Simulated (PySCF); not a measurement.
# C₂H₇NSi: core binding energies at several levels of theory

Aim: compute the core binding energies of C₂H₇NSi (`C=N[SiH2]C`) at several levels, and see how far they spread and what each costs.

Computed with PySCF 2.14.0, with density-fitted response routines of our own, on a single molecule in the gas phase. Atoms count from 0, in the outputs and in this text.

**1. The molecule as given**

11 atoms, charge 0, multiplicity 1; geometry from: GFN2-xTB. The atoms were then displaced at random by about 0.01 Å, so the start is not that level's minimum.

Bonds of the start (Å): C0–N1 1.27, N1–Si2 1.74, Si2–C3 1.86, C0–H4 1.09, C0–H5 1.06, Si2–H6 1.45, Si2–H7 1.47, C3–H8 1.11, C3–H9 1.12, C3–H10 1.08.

**2. Optimising the geometry at PBE0-D3(BJ)/def2-SVP**

What the job is given:

```
{"job": {"xc": "PBE0", "basis": "def2-SVP", "d3": "d3bj", "grid": 1, "shake": 0.01, "kind": "geom"}, "charge": 0, "multiplicity": 1}
C      2.207180     0.236150     0.295120
N      1.098310     0.362680    -0.317660
Si    -0.309950    -0.632720    -0.513890
C     -1.682300     0.408760     0.187740
H      2.906450     1.067430     0.230490
H      2.485890    -0.599480     0.886120
H     -0.364890    -0.782750    -1.957730
H     -0.253450    -1.943860     0.143410
H     -1.637950     0.538880     1.286440
H     -2.670860    -0.072540    -0.007010
H     -1.740300     1.391630    -0.248700
```

On the command line:

```bash
> OMP_NUM_THREADS=1 python probes_run.py task.json out
```

The driver reads the jobs from task.json and runs them one after another.

Standard output:

```text
step   0  E = -424.18174298  max force = 0.037449
step   1  E = -424.18820615  max force = 0.006332
step   2  E = -424.18856488  max force = 0.007994
step   3  E = -424.18874613  max force = 0.004682
step   4  E = -424.18888430  max force = 0.001684
step   5  E = -424.18893076  max force = 0.001804
step   6  E = -424.18895330  max force = 0.000496
step   7  E = -424.18895576  max force = 0.000083
optimisation converged
```

Wall time 37 s (1 thread of Arm Neoverse N1, shared host); peak memory 0.39 GiB.

Along the way:

```
step  energy from step 0 (eV)  largest force component (eV/Å)
   0                   0.0000                          1.9257
   1                  -0.1759                          0.3256
   2                  -0.1856                          0.4111
   3                  -0.1906                          0.2408
   4                  -0.1943                          0.0866
   5                  -0.1956                          0.0928
   6                  -0.1962                          0.0255
   7                  -0.1963                          0.0043
```

Close pairs (by a distance rule), those that changed most:

| bond | before (Å) | after (Å) | change (Å) |
| --- | --- | --- | --- |
| C0–H5 | 1.061 | 1.113 | +0.052 |
| Si2–H6 | 1.453 | 1.493 | +0.041 |
| Si2–H7 | 1.468 | 1.505 | +0.037 |
| N1–Si2 | 1.736 | 1.760 | +0.024 |
| C3–H10 | 1.077 | 1.100 | +0.023 |
| C0–H4 | 1.088 | 1.107 | +0.019 |
| C3–H9 | 1.117 | 1.101 | -0.016 |
| C0–N1 | 1.273 | 1.261 | -0.012 |

The final coordinates are the input of the step that follows.

```
                         at the end point                 value
  point group (found at 0.08 Å tolerance)                    C1
rotational constants (GHz, main isotopes)  14.556, 3.328, 3.017
                        dipole moment (D)                  1.13
```

**3. Core-electron binding energies: SCAN, X2C**

What the job is given:

```
{"job": {"kind": "xps"}, "charge": 0, "multiplicity": 1}
C      2.190306     0.242155     0.309636
N      1.145681     0.527023    -0.336349
Si    -0.258594    -0.519923    -0.506808
C     -1.754797     0.383571     0.158143
H      3.026834     0.964314     0.375237
H      2.357882    -0.717564     0.848203
H     -0.418099    -0.799350    -1.964990
H     -0.060095    -1.824960     0.216296
H     -1.649772     0.572382     1.237443
H     -2.670652    -0.206189    -0.001402
H     -1.870782     1.352117    -0.351193
```

With the program's defaults for keys left out, this is: delta-SCF UKS SCAN, pcX-2 on the ionised atom, pcseg-1 elsewhere, spin-free X2C.

Standard output:

```text
ground state, core basis on atom 0 (C), 126 functions
  cycle   1  E = -425.10622342  |g| = 5.34e-01
  cycle   2  E = -424.93912702  |g| = 9.48e-01
  cycle   3  E = -425.16571591  |g| = 2.23e-01
  cycle   4  E = -425.17749720  |g| = 3.50e-02
  cycle   5  E = -425.17784705  |g| = 7.99e-03
  cycle   6  E = -425.17786560  |g| = 2.54e-03
  cycle   7  E = -425.17786466  |g| = 1.21e-03
  cycle   8  E = -425.17786618  |g| = 3.97e-04
  E(ground) = -425.21632109 Eh
hole in C 1s of atom 0
  cycle   1  E = -413.87529061  |g| = 1.50e+00
  cycle   2  E = -412.07331457  |g| = 2.15e+00
  cycle   3  E = -414.16856704  |g| = 6.90e-01
  cycle   4  E = -414.35754170  |g| = 4.43e-01
  cycle   5  E = -414.42380011  |g| = 2.25e-01
  cycle   6  E = -414.44533672  |g| = 4.98e-02
  cycle   7  E = -414.44669503  |g| = 1.50e-02
  cycle   8  E = -414.44690656  |g| = 7.29e-03
  cycle   9  E = -414.44699453  |g| = 4.63e-03
  cycle  10  E = -414.44706275  |g| = 2.87e-03
  cycle  11  E = -414.44708896  |g| = 1.18e-03
  cycle  12  E = -414.44709114  |g| = 3.59e-04
  E(ion) = -414.48382147 Eh   <S^2> = 0.8272   hole on atom = 1.000   binding energy = 292.046 eV
ground state, core basis on atom 1 (N), 126 functions
  cycle   1  E = -425.19137672  |g| = 7.52e-02
  cycle   2  E = -425.19098178  |g| = 4.85e-02
  cycle   3  E = -425.19058706  |g| = 6.35e-02
  cycle   4  E = -425.19150754  |g| = 5.47e-03
  cycle   5  E = -425.19151557  |g| = 1.00e-03
  cycle   6  E = -425.19151456  |g| = 2.15e-04
  E(ground) = -425.22818871 Eh
hole in N 1s of atom 1
  cycle   1  E = -409.61668529  |g| = 1.86e+00
  cycle   2  E = -408.09810535  |g| = 2.34e+00
  cycle   3  E = -410.11113681  |g| = 6.23e-01
  cycle   4  E = -410.23534648  |g| = 4.24e-01
  cycle   5  E = -410.31954139  |g| = 1.58e-01
  cycle   6  E = -410.33036838  |g| = 3.76e-02
  cycle   7  E = -410.33109200  |g| = 1.20e-02
  cycle   8  E = -410.33120684  |g| = 4.17e-03
  cycle   9  E = -410.33123670  |g| = 2.29e-03
  cycle  10  E = -410.33124564  |g| = 9.17e-04
  cycle  11  E = -410.33124751  |g| = 2.47e-04
  E(ion) = -410.36662388 Eh   <S^2> = 0.7869   hole on atom = 1.000   binding energy = 404.404 eV
ground state, core basis on atom 2 (Si), 137 functions
  cycle   1  E = -425.27438818  |g| = 2.88e-01
  cycle   2  E = -425.27432239  |g| = 4.87e-02
  cycle   3  E = -425.27359182  |g| = 6.71e-02
  cycle   4  E = -425.27450785  |g| = 2.54e-02
  cycle   5  E = -425.27465107  |g| = 2.52e-03
  cycle   6  E = -425.27465162  |g| = 4.20e-04
  E(ground) = -425.27124039 Eh
hole in Si 1s of atom 2
  cycle   1  E = -356.34927312  |g| = 4.35e+00
  cycle   2  E = -356.37537504  |g| = 2.17e+00
  cycle   3  E = -356.96824167  |g| = 8.47e-01
  cycle   4  E = -357.33866737  |g| = 3.46e-01
  cycle   5  E = -357.38656589  |g| = 2.07e-01
  cycle   6  E = -357.40537674  |g| = 6.49e-02
  cycle   7  E = -357.40713881  |g| = 2.00e-02
  cycle   8  E = -357.40736612  |g| = 5.18e-03
  cycle   9  E = -357.40737636  |g| = 2.61e-03
  cycle  10  E = -357.40738041  |g| = 3.87e-04
  E(ion) = -357.41136167 Eh   <S^2> = 0.7522   hole on atom = 1.000   binding energy = 1846.561 eV
hole in Si 2p of atom 2
  cycle   1  E = -421.00878454  |g| = 1.24e+00
  cycle   2  E = -420.81524259  |g| = 1.16e+00
  cycle   3  E = -421.26730737  |g| = 3.27e-01
  cycle   4  E = -421.32502168  |g| = 1.23e-01
  cycle   5  E = -421.32993636  |g| = 8.09e-02
  cycle   6  E = -421.33279025  |g| = 2.51e-02
  cycle   7  E = -421.33310688  |g| = 3.85e-03
  cycle   8  E = -421.33311412  |g| = 1.89e-03
  cycle   9  E = -421.33311602  |g| = 4.36e-04
  E(ion) = -421.33993224 Eh   <S^2> = 0.7520   hole on atom = 1.003   binding energy = 106.976 eV
  2p3/2 = 106.744 eV   2p1/2 = 107.368 eV
ground state, core basis on atom 3 (C), 126 functions
  cycle   1  E = -425.17550901  |g| = 6.10e-02
  cycle   2  E = -425.17548546  |g| = 2.79e-02
  cycle   3  E = -425.17556834  |g| = 2.27e-02
  cycle   4  E = -425.17567881  |g| = 8.87e-03
  cycle   5  E = -425.17569814  |g| = 1.58e-03
  cycle   6  E = -425.17569686  |g| = 1.85e-04
  E(ground) = -425.21405053 Eh
hole in C 1s of atom 3
  cycle   1  E = -413.94402226  |g| = 1.50e+00
  cycle   2  E = -413.40335970  |g| = 1.71e+00
  cycle   3  E = -414.47168996  |g| = 3.04e-01
  cycle   4  E = -414.50438188  |g| = 1.03e-01
  cycle   5  E = -414.50894023  |g| = 4.92e-02
  cycle   6  E = -414.50989174  |g| = 2.67e-02
  cycle   7  E = -414.51019889  |g| = 8.34e-03
  cycle   8  E = -414.51023729  |g| = 1.36e-03
  cycle   9  E = -414.51023926  |g| = 6.03e-04
  cycle  10  E = -414.51023994  |g| = 1.54e-04
  E(ion) = -414.54740495 Eh   <S^2> = 0.7671   hole on atom = 1.000   binding energy = 290.254 eV
```

It took 38 s on 1 thread of Arm Neoverse N1, shared host; peak memory 0.49 GiB.

The holes in one table. −ε is the ground-state orbital energy:

```
       hole  stands for                  environment  ΔSCF (eV; 2p as the shell's mean)  −ε (eV)   ⟨S²⟩
  C1s on C0          C0                   C=N carbon                             292.05    275.2  0.827
  N1s on N1          N1               imine nitrogen                             404.40    385.6  0.787
Si1s on Si2         Si2  silicon bonded to C, N, 2 H                            1846.56   1793.3  0.752
Si2p on Si2         Si2  silicon bonded to C, N, 2 H                             106.95     96.1  0.752
  C1s on C3          C3   methyl carbon bonded to Si                             290.25    273.3  0.767
```

With the spin-orbit splitting: Si2 2p3/2 106.74, 2p1/2 107.37 eV. The table gives each 2p level as the mean over the whole 2p shell (two parts 2p3/2, one part 2p1/2), which differs a little from the single hole in the log.

**4. Core holes by ΔSCF: B3LYP, X2C**

The job, as its differences from that of step 3:

```diff
@@ -1,2 +1,2 @@
-{"job": {"kind": "xps"}, "charge": 0, "multiplicity": 1}
+{"job": {"kind": "xps", "xc": "B3LYP"}, "charge": 0, "multiplicity": 1}
 C      2.190306     0.242155     0.309636
```

Level: delta-SCF UKS B3LYP, pcX-2 on the ionised atom, pcseg-1 elsewhere, spin-free X2C.

Standard output:

```text
ground state, core basis on atom 0 (C), 126 functions
  cycle   1  E = -425.23189750  |g| = 4.57e-01
  cycle   2  E = -425.13634841  |g| = 7.79e-01
  cycle   3  E = -425.27974089  |g| = 1.36e-01
  cycle   4  E = -425.28387336  |g| = 3.08e-02
  cycle   5  E = -425.28410970  |g| = 4.83e-03
  cycle   6  E = -425.28411397  |g| = 1.77e-03
  cycle   7  E = -425.28411501  |g| = 3.75e-04
  E(ground) = -425.28427887 Eh
hole in C 1s of atom 0
  cycle   1  E = -413.98543614  |g| = 1.50e+00
  cycle   2  E = -412.45553825  |g| = 2.10e+00
  cycle   3  E = -414.34817412  |g| = 5.88e-01
  cycle   4  E = -414.48812179  |g| = 3.55e-01
  cycle   5  E = -414.53405982  |g| = 1.59e-01
  cycle   6  E = -414.54440249  |g| = 3.47e-02
  cycle   7  E = -414.54505563  |g| = 7.88e-03
  cycle   8  E = -414.54511984  |g| = 3.46e-03
  cycle   9  E = -414.54514166  |g| = 1.82e-03
  cycle  10  E = -414.54515710  |g| = 7.81e-04
  cycle  11  E = -414.54515890  |g| = 2.37e-04
  E(ion) = -414.54536757 Eh   <S^2> = 0.7800   hole on atom = 1.000   binding energy = 292.221 eV
ground state, core basis on atom 1 (N), 126 functions
  cycle   1  E = -425.29563242  |g| = 5.61e-02
  cycle   2  E = -425.29518091  |g| = 5.26e-02
  cycle   3  E = -425.29551440  |g| = 3.49e-02
  cycle   4  E = -425.29577521  |g| = 1.77e-03
  cycle   5  E = -425.29577699  |g| = 3.65e-04
  E(ground) = -425.29586456 Eh
hole in N 1s of atom 1
  cycle   1  E = -409.72949953  |g| = 1.87e+00
  cycle   2  E = -409.05057516  |g| = 2.13e+00
  cycle   3  E = -410.36146882  |g| = 4.47e-01
  cycle   4  E = -410.41623884  |g| = 2.10e-01
  cycle   5  E = -410.43594728  |g| = 2.91e-02
  cycle   6  E = -410.43638579  |g| = 6.58e-03
  cycle   7  E = -410.43641785  |g| = 3.84e-03
  cycle   8  E = -410.43643237  |g| = 1.42e-03
  cycle   9  E = -410.43643762  |g| = 5.34e-04
  cycle  10  E = -410.43643788  |g| = 2.09e-04
  E(ion) = -410.43653901 Eh   <S^2> = 0.7687   hole on atom = 1.000   binding energy = 404.343 eV
ground state, core basis on atom 2 (Si), 137 functions
  cycle   1  E = -425.35282716  |g| = 1.66e-01
  cycle   2  E = -425.35285724  |g| = 4.67e-02
  cycle   3  E = -425.35275990  |g| = 4.32e-02
  cycle   4  E = -425.35307434  |g| = 1.71e-02
  cycle   5  E = -425.35313628  |g| = 2.06e-03
  cycle   6  E = -425.35313818  |g| = 2.50e-04
  E(ground) = -425.35327038 Eh
hole in Si 1s of atom 2
  cycle   1  E = -356.46493972  |g| = 4.39e+00
  cycle   2  E = -356.71788905  |g| = 2.05e+00
  cycle   3  E = -357.29056645  |g| = 6.75e-01
  cycle   4  E = -357.50300364  |g| = 2.58e-01
  cycle   5  E = -357.53613478  |g| = 1.02e-01
  cycle   6  E = -357.54025506  |g| = 3.46e-02
  cycle   7  E = -357.54076252  |g| = 8.34e-03
  cycle   8  E = -357.54080080  |g| = 1.16e-03
  cycle   9  E = -357.54080178  |g| = 4.37e-04
  E(ion) = -357.54090410 Eh   <S^2> = 0.7518   hole on atom = 1.000   binding energy = 1845.268 eV
hole in Si 2p of atom 2
  cycle   1  E = -421.09421766  |g| = 1.23e+00
  cycle   2  E = -421.04498344  |g| = 1.04e+00
  cycle   3  E = -421.39050444  |g| = 2.31e-01
  cycle   4  E = -421.41797718  |g| = 8.32e-02
  cycle   5  E = -421.42065288  |g| = 4.51e-02
  cycle   6  E = -421.42147784  |g| = 1.33e-02
  cycle   7  E = -421.42156671  |g| = 9.49e-04
  cycle   8  E = -421.42156708  |g| = 5.86e-04
  cycle   9  E = -421.42156690  |g| = 1.91e-04
  E(ion) = -421.42166031 Eh   <S^2> = 0.7522   hole on atom = 1.002   binding energy = 106.985 eV
  2p3/2 = 106.754 eV   2p1/2 = 107.374 eV
ground state, core basis on atom 3 (C), 126 functions
  cycle   1  E = -425.28155261  |g| = 4.42e-02
  cycle   2  E = -425.28155096  |g| = 1.95e-02
  cycle   3  E = -425.28159409  |g| = 1.58e-02
  cycle   4  E = -425.28164636  |g| = 4.77e-03
  cycle   5  E = -425.28165121  |g| = 9.60e-04
  cycle   6  E = -425.28165249  |g| = 6.17e-05
  E(ground) = -425.28181533 Eh
hole in C 1s of atom 3
  cycle   1  E = -414.05332911  |g| = 1.51e+00
  cycle   2  E = -413.64085086  |g| = 1.65e+00
  cycle   3  E = -414.58778052  |g| = 2.42e-01
  cycle   4  E = -414.61029150  |g| = 5.60e-02
  cycle   5  E = -414.61160049  |g| = 2.65e-02
  cycle   6  E = -414.61191676  |g| = 1.03e-02
  cycle   7  E = -414.61196350  |g| = 2.41e-03
  cycle   8  E = -414.61196797  |g| = 6.05e-04
  cycle   9  E = -414.61196826  |g| = 1.89e-04
  E(ion) = -414.61204119 Eh   <S^2> = 0.7596   hole on atom = 1.000   binding energy = 290.339 eV
```

Run time: 42 s. Hardware: 1 thread of Arm Neoverse N1, shared host; peak memory 0.48 GiB.

Binding energies by hole, beside the orbital energy of the ground state; the difference holds orbital relaxation and, for a density functional, its self-interaction error:

| hole | stands for | environment | ΔSCF (eV; 2p as the shell's mean) | −ε (eV) | ⟨S²⟩ |
| --- | --- | --- | --- | --- | --- |
| C1s on C0 | C0 | C=N carbon | 292.22 | 278.6 | 0.780 |
| N1s on N1 | N1 | imine nitrogen | 404.34 | 389.4 | 0.769 |
| Si1s on Si2 | Si2 | silicon bonded to C, N, 2 H | 1845.27 | 1802.9 | 0.752 |
| Si2p on Si2 | Si2 | silicon bonded to C, N, 2 H | 106.96 | 98.8 | 0.752 |
| C1s on C3 | C3 | methyl carbon bonded to Si | 290.34 | 276.6 | 0.760 |

With the spin-orbit splitting: Si2 2p3/2 106.75, 2p1/2 107.37 eV. The table gives each 2p level as the mean over the whole 2p shell (two parts 2p3/2, one part 2p1/2), which differs a little from the single hole in the log.

**5. X-ray photoelectron lines: PBE0, X2C**

The job, as its differences from that of step 4:

```diff
@@ -1,2 +1,2 @@
-{"job": {"kind": "xps", "xc": "B3LYP"}, "charge": 0, "multiplicity": 1}
+{"job": {"kind": "xps", "xc": "PBE0"}, "charge": 0, "multiplicity": 1}
 C      2.190306     0.242155     0.309636
```

Method: delta-SCF UKS PBE0, pcX-2 on the ionised atom, pcseg-1 elsewhere, spin-free X2C.

Standard output:

```text
ground state, core basis on atom 0 (C), 126 functions
  cycle   1  E = -424.92239864  |g| = 4.01e-01
  cycle   2  E = -424.86281014  |g| = 6.46e-01
  cycle   3  E = -424.96043707  |g| = 1.03e-01
  cycle   4  E = -424.96276681  |g| = 2.72e-02
  cycle   5  E = -424.96295049  |g| = 3.59e-03
  cycle   6  E = -424.96295380  |g| = 1.35e-03
  cycle   7  E = -424.96295415  |g| = 3.08e-04
  E(ground) = -424.96315151 Eh
hole in C 1s of atom 0
  cycle   1  E = -413.68583656  |g| = 1.50e+00
  cycle   2  E = -412.38915338  |g| = 1.98e+00
  cycle   3  E = -414.07628679  |g| = 5.40e-01
  cycle   4  E = -414.20586529  |g| = 2.89e-01
  cycle   5  E = -414.23666698  |g| = 1.39e-01
  cycle   6  E = -414.24464208  |g| = 2.80e-02
  cycle   7  E = -414.24510527  |g| = 7.89e-03
  cycle   8  E = -414.24519902  |g| = 4.17e-03
  cycle   9  E = -414.24524858  |g| = 2.58e-03
  cycle  10  E = -414.24528214  |g| = 9.35e-04
  cycle  11  E = -414.24528443  |g| = 2.61e-04
  E(ion) = -414.24552685 Eh   <S^2> = 0.7953   hole on atom = 1.000   binding energy = 291.641 eV
ground state, core basis on atom 1 (N), 126 functions
  cycle   1  E = -424.97509101  |g| = 7.53e-02
  cycle   2  E = -424.97468294  |g| = 5.12e-02
  cycle   3  E = -424.97476207  |g| = 4.77e-02
  cycle   4  E = -424.97525353  |g| = 1.29e-03
  cycle   5  E = -424.97525444  |g| = 2.35e-04
  E(ground) = -424.97535259 Eh
hole in N 1s of atom 1
  cycle   1  E = -409.42401238  |g| = 1.87e+00
  cycle   2  E = -408.88231503  |g| = 2.01e+00
  cycle   3  E = -410.06517649  |g| = 4.23e-01
  cycle   4  E = -410.11772751  |g| = 1.84e-01
  cycle   5  E = -410.13270865  |g| = 2.49e-02
  cycle   6  E = -410.13304842  |g| = 5.93e-03
  cycle   7  E = -410.13309078  |g| = 3.83e-03
  cycle   8  E = -410.13311275  |g| = 1.82e-03
  cycle   9  E = -410.13312302  |g| = 6.60e-04
  cycle  10  E = -410.13312427  |g| = 2.26e-04
  E(ion) = -410.13323826 Eh   <S^2> = 0.7752   hole on atom = 1.000   binding energy = 403.875 eV
ground state, core basis on atom 2 (Si), 137 functions
  cycle   1  E = -425.03117186  |g| = 2.10e-01
  cycle   2  E = -425.03108423  |g| = 4.67e-02
  cycle   3  E = -425.03068802  |g| = 6.02e-02
  cycle   4  E = -425.03142966  |g| = 1.26e-02
  cycle   5  E = -425.03146283  |g| = 1.58e-03
  cycle   6  E = -425.03146399  |g| = 1.66e-04
  E(ground) = -425.03159556 Eh
hole in Si 1s of atom 2
  cycle   1  E = -356.17552990  |g| = 4.38e+00
  cycle   2  E = -356.55959837  |g| = 1.91e+00
  cycle   3  E = -357.06107898  |g| = 5.93e-01
  cycle   4  E = -357.22432950  |g| = 2.19e-01
  cycle   5  E = -357.24848852  |g| = 7.82e-02
  cycle   6  E = -357.25094338  |g| = 2.56e-02
  cycle   7  E = -357.25122414  |g| = 5.87e-03
  cycle   8  E = -357.25124340  |g| = 8.40e-04
  cycle   9  E = -357.25124373  |g| = 3.53e-04
  E(ion) = -357.25135008 Eh   <S^2> = 0.7519   hole on atom = 1.000   binding energy = 1844.394 eV
hole in Si 2p of atom 2
  cycle   1  E = -420.78664531  |g| = 1.23e+00
  cycle   2  E = -420.79672742  |g| = 9.56e-01
  cycle   3  E = -421.08805905  |g| = 2.09e-01
  cycle   4  E = -421.11052842  |g| = 7.17e-02
  cycle   5  E = -421.11250577  |g| = 3.78e-02
  cycle   6  E = -421.11309476  |g| = 1.03e-02
  cycle   7  E = -421.11314936  |g| = 8.79e-04
  cycle   8  E = -421.11314912  |g| = 5.17e-04
  cycle   9  E = -421.11314962  |g| = 2.16e-04
  E(ion) = -421.11324429 Eh   <S^2> = 0.7527   hole on atom = 1.002   binding energy = 106.624 eV
  2p3/2 = 106.394 eV   2p1/2 = 107.011 eV
ground state, core basis on atom 3 (C), 126 functions
  cycle   1  E = -424.96050287  |g| = 5.83e-02
  cycle   2  E = -424.96050723  |g| = 1.49e-02
  cycle   3  E = -424.96049143  |g| = 1.75e-02
  cycle   4  E = -424.96055874  |g| = 3.77e-03
  cycle   5  E = -424.96056211  |g| = 5.25e-04
  cycle   6  E = -424.96056301  |g| = 3.82e-05
  E(ground) = -424.96074661 Eh
hole in C 1s of atom 3
  cycle   1  E = -413.75227247  |g| = 1.51e+00
  cycle   2  E = -413.46765464  |g| = 1.53e+00
  cycle   3  E = -414.28907008  |g| = 2.29e-01
  cycle   4  E = -414.30964304  |g| = 4.74e-02
  cycle   5  E = -414.31056199  |g| = 2.30e-02
  cycle   6  E = -414.31080162  |g| = 8.43e-03
  cycle   7  E = -414.31083470  |g| = 2.41e-03
  cycle   8  E = -414.31083949  |g| = 6.62e-04
  cycle   9  E = -414.31083995  |g| = 1.79e-04
  E(ion) = -414.31095371 Eh   <S^2> = 0.7626   hole on atom = 1.000   binding energy = 289.796 eV
```

It took 42 s on 1 thread of Arm Neoverse N1, shared host; peak memory 0.48 GiB.

The holes in one table. −ε is the ground-state orbital energy:

| hole | stands for | environment | ΔSCF (eV; 2p as the shell's mean) | −ε (eV) | ⟨S²⟩ |
| --- | --- | --- | --- | --- | --- |
| C1s on C0 | C0 | C=N carbon | 291.64 | 279.9 | 0.795 |
| N1s on N1 | N1 | imine nitrogen | 403.87 | 391.3 | 0.775 |
| Si1s on Si2 | Si2 | silicon bonded to C, N, 2 H | 1844.39 | 1806.6 | 0.752 |
| Si2p on Si2 | Si2 | silicon bonded to C, N, 2 H | 106.60 | 99.5 | 0.753 |
| C1s on C3 | C3 | methyl carbon bonded to Si | 289.80 | 278.0 | 0.763 |

With the spin-orbit splitting: Si2 2p3/2 106.39, 2p1/2 107.01 eV. The table gives each 2p level as the mean over the whole 2p shell (two parts 2p3/2, one part 2p1/2), which differs a little from the single hole in the log.

[end of part 1 of 3]
